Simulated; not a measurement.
**Cr in [Ar] 3d4.5 4s1 4d0.5: an all-electron calculation**

Aim: the levels, the sizes of the orbitals and the parts of the energy of neutral chromium.

The numbers are computed with a radial shooting solver on a logarithmic mesh, Libxc functionals (scalar-relativistic Kohn-Sham, PBEsol, spin-polarised, spherical densities, finite nucleus; open shells are filled with parallel spins first), except any that are marked as measured or tabulated.

**1. The atom as given**

* element: chromium (Z = 24)
* charge: 0
* electrons: 24
* configuration: [Ar] 3d4.5 4s1 4d0.5
* nuclear rms radius: 3.6452 fm

In the logs a row gives level, spin channel, occupation and eigenvalue; Etot, Ekin, Encl (electron-nucleus), Eh (Hartree) and Exc are energies, all in hartree; err is the last residual, it the number of iterations.

**2. The run**

Settings of this run:

```text
Z 24
configuration [Ar] 3d4.5 4s1 4d0.5 4p0 5s0
relativity scalar-relativistic
functional pbe_sol,pbe_sol
spin polarised
nucleus finite rms 3.6452 fm
c 137.035999084
```

What it wrote:

```text
1s      1   1.0000        -215.99417904
2s      1   1.0000         -24.63827178
2p      1   3.0000         -20.73379730
3s      1   1.0000          -2.90740892
3p      1   3.0000          -1.86080755
3d      1   4.5000          -0.28785719
4s      1   1.0000          -0.25742915
4d      1   0.5000          -0.01744752
4p      1   0.0000          -0.11138833
5s      1   0.0000          -0.03967630
1s      2   1.0000        -215.99347230
2s      2   1.0000         -24.57866698
2p      2   3.0000         -20.68802468
3s      2   1.0000          -2.75223004
3p      2   3.0000          -1.70650376
3d      2   0.0000          -0.13944832
4s      2   0.0000          -0.14447638
4d      2   0.0000           0.00019524
4p      2   0.0000          -0.01532576
5s      2   0.0000          -0.00009686
Etot -1049.551640251785
Ekin 1060.0733803939243
Encl -2502.8824100135735
Eh 440.86390847481766
Exc -47.606519106953584
err 3.648500486079965e-09
it 25
```

**3. Shells**

From the orbitals of this run (lengths in bohr):

| level | occupation | energy (eV) | <r> | outermost maximum (interpolated) | 90 % within | nodes |
| --- | --- | --- | --- | --- | --- | --- |
| 1s up | 1 | -5877.5 | 0.06360 | 0.0416 | 0.114 | 0 |
| 1s down | 1 | -5877.5 | 0.06360 | 0.0416 | 0.114 | 0 |
| 2s up | 1 | -670.44 | 0.2936 | 0.244 | 0.456 | 1 |
| 2s down | 1 | -668.82 | 0.2931 | 0.244 | 0.455 | 1 |
| 2p up | 3 | -564.20 | 0.2603 | 0.198 | 0.427 | 0 |
| 2p down | 3 | -562.95 | 0.2597 | 0.198 | 0.426 | 0 |
| 3s up | 1 | -79.115 | 0.9012 | 0.777 | 1.35 | 2 |
| 3s down | 1 | -74.892 | 0.9022 | 0.777 | 1.35 | 2 |
| 3p up | 3 | -50.635 | 0.9633 | 0.797 | 1.49 | 1 |
| 3p down | 3 | -46.436 | 0.9655 | 0.798 | 1.49 | 1 |
| 3d up | 4.5 | -7.833 | 1.352 | 0.830 | 2.40 | 0 |
| 4s up | 1 | -7.005 | 3.048 | 2.56 | 4.57 | 3 |
| 3d down | 0 | -3.795 | 1.416 | 0.837 | 2.56 | 0 |
| 4p up | 0 | -3.031 | 4.071 | 3.24 | 6.30 | 2 |
| 5s up | 0 | -1.080 | 11.13 | 9.87 | 16.3 | 4 |
| 4d up | 0.5 | -0.475 | 14.52 | 14.0 | 20.9 | 1 |

Radial density 4πr²ρ:

| r (bohr) | 4πr²ρ (e/bohr) |
| --- | --- |
| 0.00245 | 0.6856 |
| 0.00392 | 1.618 |
| 0.00634 | 3.707 |
| 0.0103 | 7.909 |
| 0.0164 | 14.91 |
| 0.0266 | 23.74 |
| 0.0426 | 28.71 |
| 0.0688 | 24.99 |
| 0.110 | 22.39 |
| 0.178 | 30.45 |
| 0.288 | 24.59 |
| 0.462 | 10.64 |
| 0.746 | 13.31 |
| 1.20 | 7.925 |
| 1.93 | 1.962 |
| 3.10 | 0.6013 |
| 5.01 | 0.09180 |
| 8.10 | 0.02034 |
| 13.0 | 0.04215 |
| 21.0 | 0.01374 |

Slater integrals of the outer shells (eV):

| integral | shells | value |
| --- | --- | --- |
| F0 | 4d, 4d | 1.688 |
| F2 | 4d, 4d | 0.924 |
| F4 | 4d, 4d | 0.616 |
| F0 | 4d, 4s | 2.148 |
| G2 | 4d, 4s | 0.050 |
| F0 | 4d, 3d | 2.171 |
| F2 | 4d, 3d | 0.072 |
| F4 | 4d, 3d | 0.019 |
| G0 | 4d, 3d | 0.022 |
| G2 | 4d, 3d | 0.018 |

X-ray form factor f at sin θ/λ (1/Å): 0.05: 22.93, 0.15: 19.88, 0.25: 16.47, 0.4: 12.26, 0.6: 8.79, 1: 6.16, 1.5: 4.22.

**4. Summary of results**

```
                        quantity                   value
                    total energy     -1049.55164 hartree
exchange-correlation share of it                  4.54 %
                            −T/E                  1.0100
          highest occupied level        4d up, -0.475 eV
    most extended occupied level  4d up, <r> = 14.5 bohr
 radius at density 0.001 e/bohr³               4.17 bohr
    maxima of the radial density                       4
```

4 principal shells are occupied and 4 maxima appear in the radial density. −T/E is 1.010: with relativity the kinetic term as defined here no longer equals −E. This is not the tabulated ground configuration, so its levels and sizes aren't those of the ground state, and no measured value stands beside it.

Timing: the run behind this needed 0.32 s of wall time on one thread (processor not recorded).
